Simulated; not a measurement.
# Tl3Ga3W: one candidate of a structure search, part 2 of 2

Where does this trial cell of Tl3Ga3W go when cell and atoms are let free?

DFT PBE, scalar-relativistic, plane waves, PAW.

### Step 4. Relaxation on the finer mesh

The end of the coarse run is made exact in the group found at a tolerance of 0.06 Å and reduced to its primitive cell.

File input.yaml:

```yaml
crystal:
  lattice:
    - [5.627055147, 0.0, 0.0]
    - [0.0, 5.627055147, 0.0]
    - [0.0, 0.0, 5.627055147]
  atoms:
    - { symbol: Tl, position: [0.5, 0.0, 0.0] }
    - { symbol: Tl, position: [0.0, 0.5, 0.0] }
    - { symbol: Tl, position: [0.0, 0.0, 0.5] }
    - { symbol: Ga, position: [0.0, 0.5, 0.5] }
    - { symbol: Ga, position: [0.5, 0.0, 0.5] }
    - { symbol: Ga, position: [0.5, 0.5, 0.0] }
    - { symbol: W, position: [0.5, 0.5, 0.5] }
basis:
  ecutwfc: 420
kpoints:
  mp_grid: { grid: [8, 8, 8] }
hamiltonian:
  xc: pbe
scf:
  occupations: { method: gaussian, width: 0.1 }
output:
  forces: true
  stress: true
  eigenvalues: true
relax:
  adjacent_minimum: "off"
  f_tol: 0.01
  max_steps: 80
  cell: { stress_tol: 0.05 }
```

The run is started by

```sh
$ dft run input.yaml --threads 1 --pin off --max-ram 2560MiB --backend cpu --events-out ev --progress --plain --runs-dir out
```

The program printed (excerpt; [...] marks lines left out):

```text
Warning: RAYON_NUM_THREADS=1 ignored (pool sized by the plan → 1); use --threads N
[...]
Pseudopotentials: kind: paw
Pseudopotential: Tl, paw, valence charge 13, recommended cutoff 420 eV (normal), Tl.paw
Pseudopotential: Ga, paw, valence charge 13, recommended cutoff 420 eV (normal), Ga.paw
Pseudopotential: W, paw, valence charge 14, recommended cutoff 420 eV (normal), W.paw
Functional definition: PBE
[...]
Crystal: 7 atoms, lattice volume = 178.174 Å³
Basis set: ecut = 420 eV, 3431 PW (Γ), exchange–correlation on 80×80×80 points (8 copies of the dense FFT grid, shifted against one another)
Bands: 56, of which v1, the nominal top of the filled ones, is band 46 counted from 1 (45 counted from 0)
Symmetry: 48 space group operations
Space group: Pm-3m (ITA 221), of the structure as read, at distance tolerance 5.6e-5 Å
k-points: 35 of 512
[...]
        0.000000      -0.000000      -0.002209
  P = ⅓ Tr σ = -0.0022 GPa (-0.022 kbar)
--- Band table (eV; the first three rows and the last of 35) ---
[...]
--- Relaxed structure (3 steps of the walk, 3 accepted, 1 SCFs on fresh bases) ---
  F+E_penalty+E_count = -56062.17962122 eV   max|allowed force component| = 1.572e-29 eV/Å   (the final SCF, on the basis selected at the relaxed cell)
  cell:  # Å, volume = 176.9541 Å³
    - [5.614187237632703, 1.9098805281840088e-33, -4.49383653690355e-34]
    - [1.9098805281840088e-33, 5.614187237632703, 0.0]
    - [6.419766481290786e-35, 0.0, 5.614187237632703]
  atoms:
    - { symbol: Tl, position: [0.5, 2.2282714666430586e-37, 5.411516409341268e-38] }
    - { symbol: Tl, position: [-2.896752907697192e-37, 0.5, -3.5015694444519566e-38] }
    - { symbol: Tl, position: [-6.68481442121482e-38, 8.913085853053038e-38, 0.5] }
    - { symbol: Ga, position: [-1.1141357350704863e-37, 0.5, 0.5] }
    - { symbol: Ga, position: [0.5, -4.4565429623965874e-38, 0.5] }
    - { symbol: Ga, position: [0.5, 0.5, -3.469736993636389e-37] }
    - { symbol: W, position: [0.5, 0.5, 0.5] }
```

Wall time 25 s (1 thread of AMD EPYC 9R45 (Zen 5), shared host); peak memory 0.67 GiB.

Step by step:

| step | E - E(step 1) (eV/cell) | largest force component (eV/Å) | pressure (GPa) | volume (Å³) |
| --- | --- | --- | --- | --- |
| 1 | 0.0000 | 0.0000 | -0.34 | 178.17 |
| 2 | -0.0015 | 0.0000 | 0.18 | 176.32 |
| 3 | -0.0016 | 0.0000 | 0.00 | 176.95 |
| 4 | -0.0013 | 0.0000 | 0.00 | 176.95 |

Step 1 is the start. Step 4 repeats the geometry before it on a plane-wave basis chosen anew for that cell, so its energy need not be comparable with the rows above.

|  | before | after | change |
| --- | --- | --- | --- |
| a (Å) | 5.627 | 5.614 | -0.2 % |
| b (Å) | 5.627 | 5.614 | -0.2 % |
| c (Å) | 5.627 | 5.614 | -0.2 % |
| volume (Å³/atom) | 25.45 | 25.28 | -0.7 % |
| shortest distance (Å) | 2.814 | 2.807 | -0.2 % |
| space group (0.01 Å) | Pm-3m | Pm-3m | same |

The run keeps the 48 symmetry operations of the start, so it could not have lowered the symmetry.

### Step 5. Changing settings: mp_grid.shift [0.5, 0.5, 0.5]

File input.yaml:

```yaml
crystal:
  lattice:
    - [5.6141872376, 0.0, 0.0]
    - [0.0, 5.6141872376, 0.0]
    - [0.0, 0.0, 5.6141872376]
  atoms:
    - { symbol: Tl, position: [0.5, 0.0, 0.0] }
    - { symbol: Tl, position: [0.0, 0.5, 0.0] }
    - { symbol: Tl, position: [0.0, 0.0, 0.5] }
    - { symbol: Ga, position: [0.0, 0.5, 0.5] }
    - { symbol: Ga, position: [0.5, 0.0, 0.5] }
    - { symbol: Ga, position: [0.5, 0.5, 0.0] }
    - { symbol: W, position: [0.5, 0.5, 0.5] }
basis:
  ecutwfc: 420
kpoints:
  mp_grid: { grid: [8, 8, 8], shift: [0.5, 0.5, 0.5] }
hamiltonian:
  xc: pbe
scf:
  occupations: { method: gaussian, width: 0.1 }
output:
  forces: true
  eigenvalues: true
  stress: true
```

The run is started by

```sh
$ dft run input.yaml --threads 1 --pin off --max-ram 2560MiB --backend cpu --events-out ev --progress --plain --runs-dir out
```

The program printed (excerpt; [...] marks lines left out):

```text
Warning: RAYON_NUM_THREADS=1 ignored (pool sized by the plan → 1); use --threads N
[...]
[... 5 set-up lines as earlier in the session ...]
[...]
Crystal: 7 atoms, lattice volume = 176.954 Å³
Basis set: ecut = 420 eV, 3431 PW (Γ), exchange–correlation on 80×80×80 points (8 copies of the dense FFT grid, shifted against one another)
Bands: 56, of which v1, the nominal top of the filled ones, is band 46 counted from 1 (45 counted from 0)
[... 2 set-up lines as earlier in the session ...]
k-points: 20 of 512
[...]
SCF iter   7: F=-56062.160283 eV  HF=-56062.160283 eV  |F-HF|=1.33e-8  |Δ(HF+E_count)|=   8.07e-8  Δρ=5.17e-6  dr2=5.55e-8  ethr=1.09e-10  ⟨swp⟩=6.8  Hψ=4547  notcnv=0
[...]
SCF converged after 7 iterations
Free energy (F): -56062.160283 eV
[...]
E sigma→0 (E₀):  -56062.143792 eV
Entropy (-TS):   -0.032982 eV (-4.712 meV/atom)
Fermi energy:    9.626965 eV
[...]
--- Forces (eV/Å), atoms counted from 1 ---
  atom   1  Tl    -0.00000000    -0.00000000    -0.00000000
  atom   2  Tl     0.00000000     0.00000000     0.00000000
  atom   3  Tl     0.00000000     0.00000000     0.00000000
  atom   4  Ga     0.00000000     0.00000000    -0.00000000
  atom   5  Ga     0.00000000    -0.00000000    -0.00000000
  atom   6  Ga     0.00000000    -0.00000000    -0.00000000
  atom   7  W      0.00000000    -0.00000000     0.00000000
[...]
--- Stress (GPa, compression-positive) ---
        0.019165       0.000000       0.000000
        0.000000       0.019165       0.000000
        0.000000       0.000000       0.019165
  P = ⅓ Tr σ = 0.0192 GPa (0.192 kbar)
--- Band table (eV; the first three rows and the last of 20) ---
[...]
```

Run time: 3.2 s. Hardware: 1 thread of AMD EPYC 9R45 (Zen 5), shared host; peak memory 0.57 GiB.

| run | ending | energy change | pressure (GPa) | gap (eV) | force (eV/Å) | cycles | time |
| --- | --- | --- | --- | --- | --- | --- | --- |
| step 4 | converged | 0 | 0.0 | 0.00 | 0.00 | - | 25 s |
| variant | converged | +2.8 meV/atom | 0.0 | 0.00 | 0.00 | 7 | 3.2 s |

Changing the k-point mesh moves the energy by +2.8 meV/atom. The energy is not variational in the mesh, so the sign tells nothing.

### Step 6. Results

This closing draws on all 2 parts. Changes of volume or cell count from the first structure of part 1.

| quantity | value |
| --- | --- |
| symmetry at the end (tolerance 0.05 Å) | space group Pm-3m (No. 221) |
| conventional cell | a = 5.614 Å, b = 5.614 Å, c = 5.614 Å, α = 90.00°, β = 90.00°, γ = 90.00° |
| volume | 25.28 Å³/atom |
| energy over the elements | +0.60 eV/atom |
| gap on the mesh | none (metal) |

The space group Pm-3m (No. 221) is kept, and the volume per atom grows by 6.0 % from the first guess. With a positive formation energy it can't be a ground state. No finished test with a distortion of lower symmetry is shown, so the end may be a saddle point. Spin-orbit coupling is left out for Tl, W.
